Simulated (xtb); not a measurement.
# CH4O2SSi (SMILES O=C(S)O[SiH3]): a first try and a second

Wanted: energy and gradient of CH4O2SSi, GFN2-xTB.

The calculation is run with xtb 6.7.1.

6 further runs of the same task are left out: 6 set aside as unsound or not needed.

## Step 1: The system as given

CH4O2SSi has 9 atoms, charge 0, and is taken as a singlet. SMILES: `O=C(S)O[SiH3]`. The coordinates come from a GFN2-xTB relaxation. This is one conformer, not always the lowest.

Bond lengths: O1–C2 1.192 Å, C2–S3 1.775 Å, C2–O4 1.312 Å, O4–Si5 1.675 Å, S3–H6 1.333 Å, Si5–H7 1.456 Å, Si5–H8 1.455 Å, Si5–H9 1.456 Å. Some angles: O1–C2–S3 122.5°, O1–C2–O4 126.4°, S3–C2–O4 111.2°, C2–O4–Si5 122.9°, C2–S3–H6 95.4°, O4–Si5–H7 108.3°, O4–Si5–H8 96.4°, O4–Si5–H9 108.3°, H7–Si5–H8 114.8°, H7–Si5–H9 112.7°.

## Step 2: The input as first written

File .CHRG:

```
-1
```

File .UHF:

```
0
```

File geom.xyz:

```xyz
9
CH4O2SSi
O      0.80502000    -1.73218000     0.10600000
C      1.04094000    -0.56908000    -0.00441000
S      2.69519000     0.05923000    -0.14027000
O      0.16083000     0.40258000    -0.04310000
Si    -1.49040000     0.13910000     0.06319000
H      2.33676000     1.33984000    -0.23092000
H     -1.89384000    -0.69054000    -1.06357000
H     -1.88325000     1.53630000    -0.03547000
H     -1.77125000    -0.48524000     1.34855000
```

The run is started by

```bash
$ xtb geom.xyz --grad --acc 1 --iterations 60 --parallel 1 > out.txt 2> xtb.err
```

The log of the run:

```text
* xtb version 6.7.1
[...]
          :  # basis functions                  36          :
[...]
          :  # electrons                        31          :
[...]
          :  Hamiltonian                  GFN2-xTB          :
[...]
          :  net charge                         -1          :
          :  unpaired electrons                  0          :
[...]
   *** convergence criteria satisfied after 20 iterations ***
[...]
         ::                     SUMMARY                     ::
         :::::::::::::::::::::::::::::::::::::::::::::::::::::
         :: total energy             -17.500160003043 Eh    ::
         :: gradient norm              0.109999443993 Eh/a0 ::
         :: HOMO-LUMO gap              0.048239965492 eV    ::
         ::.................................................::
         :: SCC energy               -17.615854619276 Eh    ::
         :: -> isotropic ES            0.174982688874 Eh    ::
         :: -> anisotropic ES         -0.014986641650 Eh    ::
         :: -> anisotropic XC         -0.005189570086 Eh    ::
         :: -> dispersion             -0.007019069797 Eh    ::
         :: repulsion energy           0.115694616233 Eh    ::
         :: add. restraining           0.000000000000 Eh    ::
         :: total charge              -1.000000000001 e     ::
         :::::::::::::::::::::::::::::::::::::::::::::::::::::
[...]
        16        0.7177           -0.0342372              -0.9316 (HOMO)
        17        0.2823           -0.0324644              -0.8834 (LUMO)
[...]
     #   Z          covCN         q      C6AA      α(0)
     1   8 O        0.875    -0.559    25.129     6.721
     2   6 C        2.807     0.344    21.160     7.536
     3  16 S        1.950    -0.516   164.364    21.578
     4   8 O        1.659    -0.429    21.421     6.248
     5  14 Si       3.654     0.435    99.107    19.085
     6   1 H        0.923     0.134     1.505     1.919
     7   1 H        0.920    -0.130     6.720     4.054
     8   1 H        0.921    -0.150     7.669     4.331
     9   1 H        0.920    -0.130     6.722     4.055
[...]
molecular dipole:
                 x           y           z       tot (Debye)
 q only:       -2.136       1.383      -0.010
   full:       -2.311       1.245       0.011       6.673
molecular quadrupole (traceless):
[...]
          | TOTAL ENERGY              -17.500160003043 Eh   |
          | GRADIENT NORM               0.109999443993 Eh/α |
          | HOMO-LUMO GAP               0.048239965492 eV   |
           -------------------------------------------------
[...]
```

Standard error:

```text
normal termination of xtb
```

It took 0.034 s on 1 thread of Intel Xeon 6975P-C (Granite Rapids), shared host.

## Step 3: Diagnosis

The run finished; that doesn't make the result usable.

What is wrong: the charge typed isn't that of the species meant. To mend it: charge 0 in place of -1. That is the species meant; for the charge typed, the multiplicity would have to change.

## Step 4: Try two

File start.xyz:

```xyz
9
CH4O2SSi
O      0.80502000    -1.73218000     0.10600000
C      1.04094000    -0.56908000    -0.00441000
S      2.69519000     0.05923000    -0.14027000
O      0.16083000     0.40258000    -0.04310000
Si    -1.49040000     0.13910000     0.06319000
H      2.33676000     1.33984000    -0.23092000
H     -1.89384000    -0.69054000    -1.06357000
H     -1.88325000     1.53630000    -0.03547000
H     -1.77125000    -0.48524000     1.34855000
```

The run is started by

```bash
$ xtb start.xyz --grad --acc 0.0001 > xtb.out 2> xtb.err
```

The log of the run:

```text
* xtb version 6.7.1
[...]
          :  # basis functions                  36          :
[...]
          :  # electrons                        30          :
[...]
          :  Hamiltonian                  GFN2-xTB          :
[...]
          :  net charge                          0          :
          :  unpaired electrons                  0          :
[...]
   *** convergence criteria satisfied after 20 iterations ***
[...]
         ::                     SUMMARY                     ::
         :::::::::::::::::::::::::::::::::::::::::::::::::::::
         :: total energy             -17.357274072056 Eh    ::
         :: gradient norm              0.000396887922 Eh/a0 ::
         :: HOMO-LUMO gap              4.197272749677 eV    ::
         ::.................................................::
         :: SCC energy               -17.472968688289 Eh    ::
         :: -> isotropic ES            0.064672628029 Eh    ::
         :: -> anisotropic ES         -0.002124015063 Eh    ::
         :: -> anisotropic XC         -0.002873653738 Eh    ::
         :: -> dispersion             -0.005951704562 Eh    ::
         :: repulsion energy           0.115694616233 Eh    ::
         :: add. restraining           0.000000000000 Eh    ::
         :: total charge               0.000000000000 e     ::
         :::::::::::::::::::::::::::::::::::::::::::::::::::::
[...]
        15        2.0000           -0.4151191             -11.2960 (HOMO)
        16                         -0.2608721              -7.0987 (LUMO)
[...]
     #   Z          covCN         q      C6AA      α(0)
     1   8 O        0.875    -0.388    21.441     6.209
     2   6 C        2.807     0.394    20.347     7.390
     3  16 S        1.950    -0.194   149.300    20.565
     4   8 O        1.659    -0.373    20.334     6.087
     5  14 Si       3.654     0.537    96.591    18.841
     6   1 H        0.923     0.190     1.150     1.677
     7   1 H        0.920    -0.053     4.164     3.191
     8   1 H        0.921    -0.060     4.344     3.260
     9   1 H        0.920    -0.053     4.165     3.192
[...]
molecular dipole:
                 x           y           z       tot (Debye)
 q only:       -1.010       1.108      -0.043
   full:       -0.965       1.104      -0.045       3.728
molecular quadrupole (traceless):
[...]
          | TOTAL ENERGY              -17.357274072056 Eh   |
          | GRADIENT NORM               0.000396887922 Eh/α |
          | HOMO-LUMO GAP               4.197272749677 eV   |
           -------------------------------------------------
[...]
```

Standard error:

```text
normal termination of xtb
```

It took 0.034 s on 1 thread of Intel Xeon 6975P-C (Granite Rapids), shared host.

## Step 5: Outcome

Level: GFN2-xTB.

```
                      quantity          value
                  total energy   -17.35727 Eh
                 dipole moment         3.73 D
                   HOMO energy      -11.30 eV
                   LUMO energy       -7.10 eV
                 HOMO–LUMO gap        4.20 eV
             dispersion energy  -15.63 kJ/mol
      largest force on an atom     0.016 eV/Å
mean polarisability (D4 model)     70.4 bohr³
```
